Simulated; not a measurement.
# F3Fe: levels of theory, part 2 of 2

The task, for F3Fe: compare levels of theory; the runs are relaxing the atoms, batch in weak fields and harmonic vibrations.

DFT unrestricted B3LYP, scalar-relativistic (X2C), Gaussian basis x2c-TZVPPall, and further levels as typed in the inputs. Earlier steps stand in the parts before.

## Step 9: Batch in weak fields

It takes final geometries of earlier steps.

The input, input.yaml:

```yaml
magnetization:
  spin_polarized: true
  initial_magnetization: 3
hamiltonian:
  xc: { name: BHLYP }
batch:
  members: [f0p.yaml, f0m.yaml, f1p.yaml, f1m.yaml, f2p.yaml, f2m.yaml]
output:
  forces: true
# f0m.yaml, one of 6 members:
crystal:
  periodic: [false, false, false]
  atoms:
    - { symbol: Fe, position_ang: [-0.00089895, 0.1309411, -0.00901102] }
    - { symbol: F, position_ang: [0.00577229, 1.82647809, -0.0019493] }
    - { symbol: F, position_ang: [-1.62285387, -0.40282876, -0.01996211] }
    - { symbol: F, position_ang: [1.61683753, -0.41554143, -0.00255157] }
basis:
  gaussian:
    orbitals: x2c-TZVPPall
    point_charges:
      - { charge: 2.500062, position_ang: [59.999714, 0.284762, -0.008369] }
      - { charge: -2.500062, position_ang: [-60.000286, 0.284762, -0.008369] }
```

Output, shortened:

```text
Warning: RAYON_NUM_THREADS=4 ignored (pool sized by the plan → 4); use --threads N
[...]
Functional definition: BHLYP
[...]
Member 2: Total energy: -42789.69108739 eV, -1572.4921435672 hartree
Member 2: Relativity: scalar
Member 2: Atom 0 at    -0.000899     0.130941    -0.009011 Å, force    -0.000011     0.041719     0.000076 eV/Å
Member 2: Atom 1 at     0.005772     1.826478    -0.001949 Å, force    -0.000104    -0.019637    -0.000049 eV/Å
Member 2: Atom 2 at    -1.622854    -0.402829    -0.019962 Å, force    -0.006259    -0.010963    -0.000047 eV/Å
Member 2: Atom 3 at     1.616838    -0.415541    -0.002552 Å, force     0.006374    -0.011121     0.000020 eV/Å
Member 2: Dipole moment:    -0.000979    -0.240519    -0.001019 e Å
Member 3: Total energy: -42789.70095720 eV, -1572.4925062762 hartree
Member 3: Relativity: scalar
[...]
Member 4: Atom 0 at    -0.000899     0.130941    -0.009011 Å, force     0.000187     0.000028     0.025877 eV/Å
Member 4: Atom 1 at     0.005772     1.826478    -0.001949 Å, force    -0.000054     0.000036    -0.008445 eV/Å
Member 4: Atom 2 at    -1.622854    -0.402829    -0.019962 Å, force    -0.000256    -0.000025    -0.008703 eV/Å
Member 4: Atom 3 at     1.616838    -0.415541    -0.002552 Å, force     0.000123    -0.000039    -0.008701 eV/Å
Member 4: Dipole moment:    -0.000963    -0.245871     0.002302 e Å
Member 5: Total energy: -42789.69602257 eV, -1572.4923249317 hartree
Member 5: Relativity: scalar
Member 5: Atom 0 at    -0.000899     0.130941    -0.009011 Å, force    -0.000115    -0.000103    -0.025857 eV/Å
Member 5: Atom 1 at     0.005772     1.826478    -0.001949 Å, force    -0.000061     0.000130     0.008440 eV/Å
Member 5: Atom 2 at    -1.622854    -0.402829    -0.019962 Å, force    -0.000050     0.000049     0.008694 eV/Å
Member 5: Atom 3 at     1.616838    -0.415541    -0.002552 Å, force     0.000226    -0.000076     0.008695 eV/Å
Member 5: Dipole moment:    -0.000990    -0.245887    -0.004357 e Å
```

Run time: 3.2 min. Hardware: 4 threads of Arm Neoverse V1, shared host; peak memory 2.2 GiB.

## Step 10: Harmonic vibrations

It takes the final geometry of step 9.

The input, input.yaml:

```yaml
crystal:
  periodic: [false, false, false]
  atoms:
    - { symbol: Fe, position_ang: [-0.00089895, 0.1309411, -0.00901102] }
    - { symbol: F, position_ang: [0.00577229, 1.82647809, -0.0019493] }
    - { symbol: F, position_ang: [-1.62285387, -0.40282876, -0.01996211] }
    - { symbol: F, position_ang: [1.61683753, -0.41554143, -0.00255157] }
magnetization:
  spin_polarized: true
  initial_magnetization: 3
basis:
  gaussian: { orbitals: x2c-TZVPPall }
hamiltonian:
  xc: { name: BHLYP }
phonons: {}
```

Run with:

```sh
dft run input.yaml --threads 4 --pin off --max-ram 8192MiB --backend cpu --events-out ev --progress --plain --runs-dir out
```

Output, shortened:

```text
Warning: RAYON_NUM_THREADS=4 ignored (pool sized by the plan → 4); use --threads N
[...]
[... 1 set-up line as earlier in the session ...]
[...]
1117 factors; their error is unknown
[...]
mean field -42789.69583448 eV, -1572.4923180195 hartree, gradient 4.2e-8 eV, S^2 4.136550; 9 other end points of the search recorded, 0 dependent functions left out
[...]
reference -42789.69596873 eV, -1572.4923229532 hartree; 28, 25 occupied and 129, 132 virtual orbitals, 1117 factors
[...]
1117 factors; their error is unknown
mean field -42789.69566441 eV, -1572.4923117696 hartree, gradient 2.6e-6 eV, S^2 4.136537; 0 other end points of the search recorded, 0 dependent functions left out
[...]
reference -42789.69579866 eV, -1572.4923167033 hartree; 28, 25 occupied and 129, 132 virtual orbitals, 1117 factors
[...]
1117 factors; their error is unknown
[...]
reference -42789.69596261 eV, -1572.4923227283 hartree; 28, 25 occupied and 129, 132 virtual orbitals, 1117 factors
[...]
1117 factors; their error is unknown
[...]
mean field -42789.69582817 eV, -1572.4923177878 hartree, gradient 2.4e-6 eV, S^2 4.135606; 0 other end points of the search recorded, 0 dependent functions left out
[...]
reference -42789.69596242 eV, -1572.4923227213 hartree; 28, 25 occupied and 129, 132 virtual orbitals, 1117 factors
Total energy: -42789.69596873 eV, -1572.4923229532 hartree
Relativity: scalar
Atom 0 at    -0.000899     0.130941    -0.009011 Å, force     0.000036    -0.000040     0.000000 eV/Å
Atom 1 at     0.005772     1.826478    -0.001949 Å, force    -0.000058     0.000086     0.000000 eV/Å
Atom 2 at    -1.622854    -0.402829    -0.019962 Å, force    -0.000152     0.000012    -0.000001 eV/Å
Atom 3 at     1.616838    -0.415541    -0.002552 Å, force     0.000173    -0.000057     0.000001 eV/Å
Dipole moment:    -0.000977    -0.245880    -0.001024 e Å
Vibrations: 166.00 169.83 189.59 671.42 744.99 812.12 cm⁻¹, zero-point energy 0.170723 eV
```

Wall time 74 s (4 threads of Arm Neoverse V1, shared host); peak memory 0.69 GiB.

Harmonic frequencies from the force constants, with rigid motions projected out (i: imaginary):

```csv
mode,cm⁻¹,IR (km/mol)
1,166,6.9
2,170,26.5
3,190,56.8
4,671,2.4
5,745,138.2
6,812,271.7
```

## Step 11: The runs side by side

The summary covers parts 1 to 2.

| step | level | energy above the lowest (eV) | charge | 2S+1 typed | ⟨S²⟩ | dipole (D) | time |
| --- | --- | --- | --- | --- | --- | --- | --- |
| 2 | unrestricted B3LYP (X2C), Gaussian basis x2c-TZVPPall | 0.000 | 0 | 4 | 3.82 | 1.24 | 75 s |
| 4 | unrestricted B3LYP (X2C), Gaussian basis x2c-TZVPPall | 0.000 | 0 | 4 | 3.82 | 1.24 | 45 s |
| 5 | unrestricted PBE0 (X2C), Gaussian basis x2c-TZVPPall | 0.000 | 0 | 4 | 3.90 | 1.23 | 88 s |
| 7 | unrestricted PBE0 (X2C), Gaussian basis x2c-TZVPPall | 0.000 | 0 | 4 | 3.90 | 1.23 | 32 s |
| 8 | unrestricted BHLYP (X2C), Gaussian basis x2c-TZVPPall | 0.000 | 0 | 4 | 4.14 | 1.18 | 98 s |
| 10 | unrestricted BHLYP (X2C), Gaussian basis x2c-TZVPPall | 0.000 | 0 | 4 | 4.14 | 1.18 | 74 s |

Energies compare only among runs of one formula, size, charge, level and basis; each such set counts from its lowest member.

| quantity | value |
| --- | --- |
| mean polarisability (step 3) | 4.08 Å³ |
| harmonic frequencies (step 4) | 167 to 793 cm⁻¹ |
| zero-point energy (step 4) | 0.169 eV |
| mean polarisability (step 6) | 3.92 Å³ |
| harmonic frequencies (step 7) | 168 to 803 cm⁻¹ |
| zero-point energy (step 7) | 0.169 eV |
| mean polarisability (step 9) | 3.50 Å³ |
| harmonic frequencies (step 10) | 166 to 812 cm⁻¹ |
| zero-point energy (step 10) | 0.171 eV |

**Reading.** In step 4 all modes are real: a minimum. In step 7 all modes are real: a minimum. In step 10 all modes are real: a minimum.
